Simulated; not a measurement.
# CH₆AlNO₂Si: ring puckering

The runs use an electronic-structure code; RKS PBE-D4/def2-SVP.

### 1 The starting structure

12 atoms, charge 0, spin multiplicity 1.

Atoms are counted from 1 here; the program's logs count them from 0.

Bond lengths: O1–Al2 1.714 Å, O1–H7 0.969 Å, Al2–N3 1.803 Å, Al2–Si6 2.398 Å, N3–C4 1.457 Å, N3–H8 1.024 Å, C4–O5 1.413 Å, C4–H9 1.119 Å, C4–H10 1.121 Å, O5–Si6 1.708 Å, Si6–H11 1.512 Å, Si6–H12 1.507 Å. Angles: Al2–O1–H7 127.7°, O1–Al2–N3 128.4°, O1–Al2–Si6 141.4°, N3–Al2–Si6 90.3°, Al2–N3–C4 119.9°, Al2–N3–H8 128.6°, C4–N3–H8 111.6°, N3–C4–O5 113.6°, N3–C4–H9 110.6°, N3–C4–H10 110.7°, O5–C4–H9 107.1°, O5–C4–H10 108.0°, H9–C4–H10 106.6°, C4–O5–Si6 125.8°, Al2–Si6–O5 89.7°, Al2–Si6–H11 119.4°, Al2–Si6–H12 121.3°, O5–Si6–H11 110.3° and more.

As a file:

```xyz
12
CH6AlNO2Si
O     0.7666    2.3837    1.7138
Al    0.4176    0.9623    0.8213
N    -0.7649    0.7469   -0.5230
C    -0.9065   -0.5544   -1.1636
O    -0.1450   -1.5732   -0.5478
Si    1.0677   -1.3382    0.6322
H     0.3628    3.2586    1.6157
H    -1.3880    1.4426   -0.9427
H    -1.9750   -0.8866   -1.1473
H    -0.6050   -0.4999   -2.2417
H     2.4259   -1.6816    0.0646
H     0.8206   -2.3154    1.7525
```

This geometry comes from a loose relaxation at PBE in a small basis, which is not shown.

### 3 Plan of the scan

First coordinate, ring dihedral Al2–N3–C4–O5: 9 values from −45.0 °. Second coordinate, ring dihedral C4–O5–Si6–Al2: 9 values from −45.0 °.

Energies count from the relaxed molecule at the same level. Points are written as (first, second).

(The set-up runs are not shown.)

### 4 The run at (−33.8°, −22.5°)

File input.yaml:

```yaml
crystal:
  periodic: [false, false, false]
  atoms:
    - { symbol: O, position_ang: [0.844279, 2.400369, 1.640329] }
    - { symbol: Al, position_ang: [0.396842, 0.965425, 0.815471] }
    - { symbol: "N", position_ang: [-0.649318, 0.779167, -0.641626] }
    - { symbol: C, position_ang: [-0.984323, -0.582678, -1.037573] }
    - { symbol: O, position_ang: [0.065992, -1.489065, -0.768634] }
    - { symbol: Si, position_ang: [1.004163, -1.348411, 0.65201] }
    - { symbol: H, position_ang: [0.483025, 3.289797, 1.511052] }
    - { symbol: H, position_ang: [-1.301434, 1.458969, -1.040809] }
    - { symbol: H, position_ang: [-1.956421, -0.991735, -0.655187] }
    - { symbol: H, position_ang: [-1.069542, -0.580937, -2.151145] }
    - { symbol: H, position_ang: [2.395844, -1.810366, 0.315169] }
    - { symbol: H, position_ang: [0.507373, -2.278964, 1.73782] }
basis:
  gaussian: { orbitals: def2-SVP }
hamiltonian:
  xc: pbe
  dispersion: d4
output:
  forces: true
relax:
  f_tol: 0.02
  max_steps: 50
  escape_saddle: false
  constraints: [{ sites: [1, 2, 3, 4] }, { sites: [3, 4, 5, 1] }]
scf:
  lower_state_search: "off"
```

Run with:

```sh
dft run input.yaml --threads 1 --pin off --max-ram 2560MiB --backend cpu --events-out ev --progress --plain --runs-dir out
```

Q: Estimate wall time and peak memory on 1 thread of Arm Neoverse V1, shared host.

About 25 s, with a peak of 0.17 GiB.
